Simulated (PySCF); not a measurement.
**MgNH2Br (SMILES [NH2][Mg][Br]): HF/3-21G**

Aim: a geometry optimisation of MgNH2Br. 

The results are computed with PySCF 2.14.0.

1 further run of the same task is left out (set aside as unsound or not needed).

### Step 1. The structure to begin with

MgNH2Br: 5 atoms, total charge 0, spin state singlet. As SMILES, `[NH2][Mg][Br]`. Geometry: relaxed at PBE0-D4/def2-TZVP. The run starts from this shape.

Bond lengths: N1–Mg2 1.874 Å, Mg2–Br3 2.334 Å, N1–H4 1.009 Å, N1–H5 1.009 Å. Angles: N1–Mg2–Br3 180.0°, Mg2–N1–H4 126.3°, Mg2–N1–H5 126.3°, H4–N1–H5 107.4°.

### Step 2. A geometry optimisation at HF/3-21G

calc.py

```python
# [NH2][Mg][Br]
from pyscf import gto, scf
from pyscf.geomopt.geometric_solver import kernel as optimise

system = gto.M(
    atom='''
N       -0.675800       0.563400      -0.396600
Mg       0.639200      -0.544700       0.347500
Br       2.277500      -1.925300       1.274200
H       -0.864100       1.521100      -0.142000
H       -1.327000       0.311800      -1.124600
''',
    max_memory=1860,
    verbose=3,
    basis='3-21g',
)

hf = scf.RHF(system)
hf.conv_tol = 1e-10
converged, mol_eq = optimise(hf, maxsteps=60, convergence_set='GAU_TIGHT')
print('converged:', converged)
print(mol_eq.tostring())

hf.reset(mol_eq)
system = mol_eq
hf.kernel()
if not hf.converged:
    hf = hf.newton().run(hf.mo_coeff, hf.mo_occ)
energy = hf.e_tot
print('E(%s) = %.9f' % ('HF', energy))
```

Run with:

```sh
$ OMP_NUM_THREADS=1 python calc.py
```

The log of the run:

```text
convergence_set           GAU_TIGHT
maxiter                   60
----------------------------------------------------------
Custom engine selected.
Bonds will be generated from interatomic distances less than 1.20 times sum of covalent radii
15 internal coordinates being used (instead of 15 Cartesians)
Internal coordinate system (atoms numbered from 1):
Distance 1-2
Distance 1-4
Distance 1-5
Distance 2-3
Angle 2-1-5
Angle 4-1-5
LinearAngleX 1-2-3
LinearAngleY 1-2-3
Out-of-Plane 1-2-4-5
Translation-X 1-5
Translation-Y 1-5
Translation-Z 1-5
Rotation-A 1-5
Rotation-B 1-5
Rotation-C 1-5
> ===== Optimization Info: ====
> Job type: Energy minimization
> Maximum number of optimization cycles: 60
> Initial / maximum trust radius (Angstrom): 0.100 / 0.300
> Convergence Criteria:
> Will converge when all 5 criteria are reached:
>  |Delta-E| < 1.00e-06
>  RMS-Grad  < 1.00e-05
>  Max-Grad  < 1.50e-05
>  RMS-Disp  < 4.00e-05
>  Max-Disp  < 6.00e-05
> === End Optimization Info ===

Geometry optimization cycle 1
Cartesian coordinates (Angstrom)
 Atom        New coordinates             dX        dY        dZ
   N  -0.675800   0.563400  -0.396600    0.000000  0.000000  0.000000
  Mg   0.639200  -0.544700   0.347500    0.000000  0.000000  0.000000
  Br   2.277500  -1.925300   1.274200    0.000000  0.000000 -0.000000
   H  -0.864100   1.521100  -0.142000    0.000000  0.000000  0.000000
   H  -1.327000   0.311800  -1.124600    0.000000  0.000000  0.000000

WARN: Mole.unit (angstrom) is changed to Bohr

converged SCF energy = -2813.92337486005
--------------- RHF_Scanner gradients ---------------
         x                y                z
0 N    -0.0016163976     0.0013621074    -0.0009856179
1 Mg     0.0143140019    -0.0120723207     0.0081109240
2 Br    -0.0102253392     0.0086169108    -0.0057851444
3 H    -0.0011880494     0.0012134556    -0.0005494254
4 H    -0.0012842157     0.0008798469    -0.0007907363
----------------------------------------------
cycle 1: E = -2813.92337486  dE = -2813.92  norm(grad) = 0.0253055
Step    0 : Gradient = 1.132e-02/2.041e-02 (rms/max) Energy = -2813.9233748600
Hessian Eigenvalues: 4.50000e-02 5.00000e-02 5.00000e-02 ... 2.50000e-01 4.61916e-01 4.62015e-01

Geometry optimization cycle 2
Cartesian coordinates (Angstrom)
 Atom        New coordinates             dX        dY        dZ
   N  -0.682898   0.565913  -0.401486   -0.007098  0.002513 -0.004886
  Mg   0.622701  -0.531614   0.338067   -0.016499  0.013086 -0.009433
  Br   2.302270  -1.943581   1.289155    0.024770 -0.018281  0.014955
   H  -0.860042   1.521895  -0.138172    0.004058  0.000795  0.003828
   H  -1.332231   0.313687  -1.129064   -0.005231  0.001887 -0.004464
converged SCF energy = -2813.92430379005
--------------- RHF_Scanner gradients ---------------
         x                y                z
0 N    -0.0002245347    -0.0000015199    -0.0002088204
1 Mg     0.0008867918    -0.0004798304     0.0006218620
2 Br    -0.0009840375     0.0008012983    -0.0005694298
3 H     0.0005247237     0.0001602687     0.0005664767
4 H    -0.0002029433    -0.0004802166    -0.0004100885
----------------------------------------------
cycle 2: E = -2813.92430379  dE = -0.00092893  norm(grad) = 0.00211989
Step    1 : Displace = 1.932e-02/3.423e-02 (rms/max) Trust = 1.000e-01 (=) Grad = 9.480e-04/1.391e-03 (rms/max) E (change) = -2813.9243037900 (-9.289e-04) Quality = 1.043
Hessian Eigenvalues: 4.50003e-02 5.00000e-02 5.00000e-02 ... 2.50023e-01 4.61222e-01 4.62035e-01

Geometry optimization cycle 3
Cartesian coordinates (Angstrom)
 Atom        New coordinates             dX        dY        dZ
   N  -0.681847   0.568799  -0.399240    0.001051  0.002886  0.002245
  Mg   0.623053  -0.531549   0.338401    0.000353  0.000064  0.000334
  Br   2.306415  -1.949892   1.290250    0.004145 -0.006311  0.001094
   H  -0.868287   1.525049  -0.144518   -0.008245  0.003154 -0.006346
   H  -1.329534   0.313893  -1.126392    0.002697  0.000206  0.002673
converged SCF energy = -2813.92431575786
--------------- RHF_Scanner gradients ---------------
         x                y                z
0 N     0.0000854317    -0.0003052495    -0.0000578067
1 Mg     0.0001034196    -0.0001712436     0.0000218154
2 Br     0.0000118738     0.0000003681     0.0000108909
3 H    -0.0003874378    -0.0000673696    -0.0003964818
4 H     0.0001867127     0.0005434946     0.0004215823
----------------------------------------------
cycle 3: E = -2813.92431576  dE = -1.19678e-05  norm(grad) = 0.000982037
Step    2 : Displace = 6.412e-03/1.088e-02 (rms/max) Trust = 1.414e-01 (+) Grad = 4.392e-04/7.127e-04 (rms/max) E (change) = -2813.9243157579 (-1.197e-05) Quality = 0.662
Hessian Eigenvalues: 4.50002e-02 5.00000e-02 5.00000e-02 ... 2.52965e-01 4.61735e-01 4.85804e-01

Geometry optimization cycle 4
Cartesian coordinates (Angstrom)
 Atom        New coordinates             dX        dY        dZ
   N  -0.682518   0.568338  -0.400088   -0.000671 -0.000462 -0.000847
  Mg   0.622473  -0.531162   0.338018   -0.000581  0.000388 -0.000382
  Br   2.306151  -1.948836   1.290481   -0.000264  0.001056  0.000231
   H  -0.865738   1.524478  -0.142361    0.002549 -0.000571  0.002157
   H  -1.330567   0.313482  -1.127550   -0.001033 -0.000411 -0.001159
converged SCF energy = -2813.92431830379
--------------- RHF_Scanner gradients ---------------
         x                y                z
0 N     0.0000440332    -0.0000769718     0.0000055546
1 Mg    -0.0000176487     0.0000331513    -0.0000004852
2 Br     0.0000155310    -0.0000129371     0.0000083828
3 H    -0.0000092466     0.0000257772     0.0000031725
4 H    -0.0000326688     0.0000309804    -0.0000166248
----------------------------------------------
cycle 4: E = -2813.9243183  dE = -2.54593e-06  norm(grad) = 0.000113347
Step    3 : Displace = 1.861e-03/3.391e-03 (rms/max) Trust = 1.414e-01 (=) Grad = 5.069e-05/8.885e-05 (rms/max) E (change) = -2813.9243183038 (-2.546e-06) Quality = 0.993
Hessian Eigenvalues: 4.50002e-02 5.00000e-02 5.00000e-02 ... 2.54175e-01 4.61449e-01 4.94854e-01

Geometry optimization cycle 5
Cartesian coordinates (Angstrom)
 Atom        New coordinates             dX        dY        dZ
   N  -0.682493   0.568449  -0.400006    0.000025  0.000111  0.000082
  Mg   0.622487  -0.531142   0.338037    0.000014  0.000020  0.000019
  Br   2.306058  -1.948866   1.290381   -0.000093 -0.000030 -0.000100
   H  -0.865866   1.524572  -0.142443   -0.000129  0.000094 -0.000082
   H  -1.330385   0.313287  -1.127468    0.000183 -0.000195  0.000082
converged SCF energy = -2813.92431832918
--------------- RHF_Scanner gradients ---------------
         x                y                z
0 N     0.0000133087    -0.0000390799    -0.0000053955
1 Mg    -0.0000036407     0.0000099404     0.0000019501
2 Br     0.0000024906    -0.0000008618     0.0000015496
3 H    -0.0000043241     0.0000100036     0.0000003550
4 H    -0.0000078346     0.0000199977     0.0000015408
----------------------------------------------
cycle 5: E = -2813.92431833  dE = -2.53913e-08  norm(grad) = 4.94089e-05
Step    4 : Displace = 1.735e-04/2.797e-04 (rms/max) Trust = 2.000e-01 (+) Grad = 2.210e-05/4.163e-05 (rms/max) E (change) = -2813.9243183292 (-2.539e-08) Quality = 1.453
Hessian Eigenvalues: 4.50154e-02 5.00000e-02 5.00000e-02 ... 2.54482e-01 4.56374e-01 5.12646e-01

Geometry optimization cycle 6
Cartesian coordinates (Angstrom)
 Atom        New coordinates             dX        dY        dZ
   N  -0.682466   0.568583  -0.399922    0.000028  0.000134  0.000084
  Mg   0.622507  -0.531088   0.338066    0.000020  0.000054  0.000030
  Br   2.305997  -1.948955   1.290290   -0.000061 -0.000089 -0.000090
   H  -0.866028   1.524692  -0.142538   -0.000162  0.000120 -0.000095
   H  -1.330210   0.313068  -1.127397    0.000175 -0.000219  0.000071
converged SCF energy = -2813.92431833785
--------------- RHF_Scanner gradients ---------------
         x                y                z
0 N    -0.0000007928     0.0000015688    -0.0000005833
1 Mg    -0.0000002340    -0.0000044382    -0.0000014080
2 Br    -0.0000001500     0.0000022660     0.0000005339
3 H     0.0000000280    -0.0000004790    -0.0000001531
4 H     0.0000011488     0.0000010825     0.0000016105
----------------------------------------------
cycle 6: E = -2813.92431834  dE = -8.66748e-09  norm(grad) = 5.9955e-06
Step    5 : Displace = 1.914e-04/2.901e-04 (rms/max) Trust = 2.828e-01 (+) Grad = 2.681e-06/4.662e-06 (rms/max) E (change) = -2813.9243183379 (-8.667e-09) Quality = 1.044
Hessian Eigenvalues: 4.50174e-02 5.00000e-02 5.00000e-02 ... 2.59479e-01 4.56792e-01 5.13767e-01

Geometry optimization cycle 7
Cartesian coordinates (Angstrom)
 Atom        New coordinates             dX        dY        dZ
   N  -0.682463   0.568592  -0.399915    0.000002  0.000010  0.000007
  Mg   0.622518  -0.531060   0.338084    0.000011  0.000028  0.000017
  Br   2.305989  -1.948978   1.290276   -0.000008 -0.000023 -0.000015
   H  -0.866050   1.524702  -0.142552   -0.000021  0.000010 -0.000014
   H  -1.330194   0.313043  -1.127392    0.000016 -0.000025  0.000005
converged SCF energy = -2813.92431833819
--------------- RHF_Scanner gradients ---------------
         x                y                z
0 N     0.0000000492     0.0000027501     0.0000009472
1 Mg    -0.0000010641    -0.0000035145    -0.0000019113
2 Br     0.0000003763     0.0000015328     0.0000007442
3 H     0.0000001484    -0.0000004509    -0.0000000818
4 H     0.0000004902    -0.0000003174     0.0000003018
----------------------------------------------
cycle 7: E = -2813.92431834  dE = -3.37423e-10  norm(grad) = 5.41381e-06
Step    6 : Displace = 2.762e-05/3.459e-05 (rms/max) Trust = 3.000e-01 (+) Grad = 2.421e-06/4.140e-06 (rms/max) E (change) = -2813.9243183382 (-3.374e-10) Quality = 1.740
Hessian Eigenvalues: 4.50174e-02 5.00000e-02 5.00000e-02 ... 2.59479e-01 4.56792e-01 5.13767e-01
Converged! =D

converged: True
N          -0.68246327        0.56859236       -0.39991476
Mg          0.62251776       -0.53105968        0.33808362
Br          2.30598917       -1.94897797        1.29027559
H          -0.86604966        1.52470239       -0.14255234
H          -1.33019400        0.31304290       -1.12739210
converged SCF energy = -2813.9243183382
E(HF) = -2813.924318338
```

Wall time 5.1 s (1 thread of Arm Neoverse V2, shared host); peak memory 0.17 GiB.

Step by step:

| step | energy from the first frame kept (eV) | largest force (eV/Å) |
| --- | --- | --- |
| 0 | 0.0000 | 1.0493 |
| 1 | -0.0253 | 0.0715 |
| 2 | -0.0256 | 0.0367 |
| 3 | -0.0257 | 0.0046 |
| 4 | -0.0257 | 0.0021 |
| 5 | -0.0257 | 0.0002 |
| 6 | -0.0257 | 0.0002 |

After the run. Bond lengths: N1–Mg2 1.859 Å, Mg2–Br3 2.398 Å, N1–H4 1.007 Å, N1–H5 1.007 Å. Angles: N1–Mg2–Br3 180.0°, Mg2–N1–H4 126.0°, Mg2–N1–H5 126.0°, H4–N1–H5 108.0°.

### Step 3. Results

Level: HF/3-21G.

| quantity | value |
| --- | --- |
| total energy at the end | -2813.92432 Eh |
| dipole moment | 3.53 D |
| HOMO energy | -9.63 eV |
| LUMO energy | 1.34 eV |
| HOMO–LUMO gap | 10.97 eV |

**Reading.** At the final geometry: Bond lengths: N1–Mg2 1.859 Å, Mg2–Br3 2.398 Å, N1–H4 1.007 Å, N1–H5 1.007 Å. Angles: N1–Mg2–Br3 180.0°, Mg2–N1–H4 126.0°, Mg2–N1–H5 126.0°, H4–N1–H5 108.0°. The optimisation took 6 steps and changed the energy by -0.026 eV.
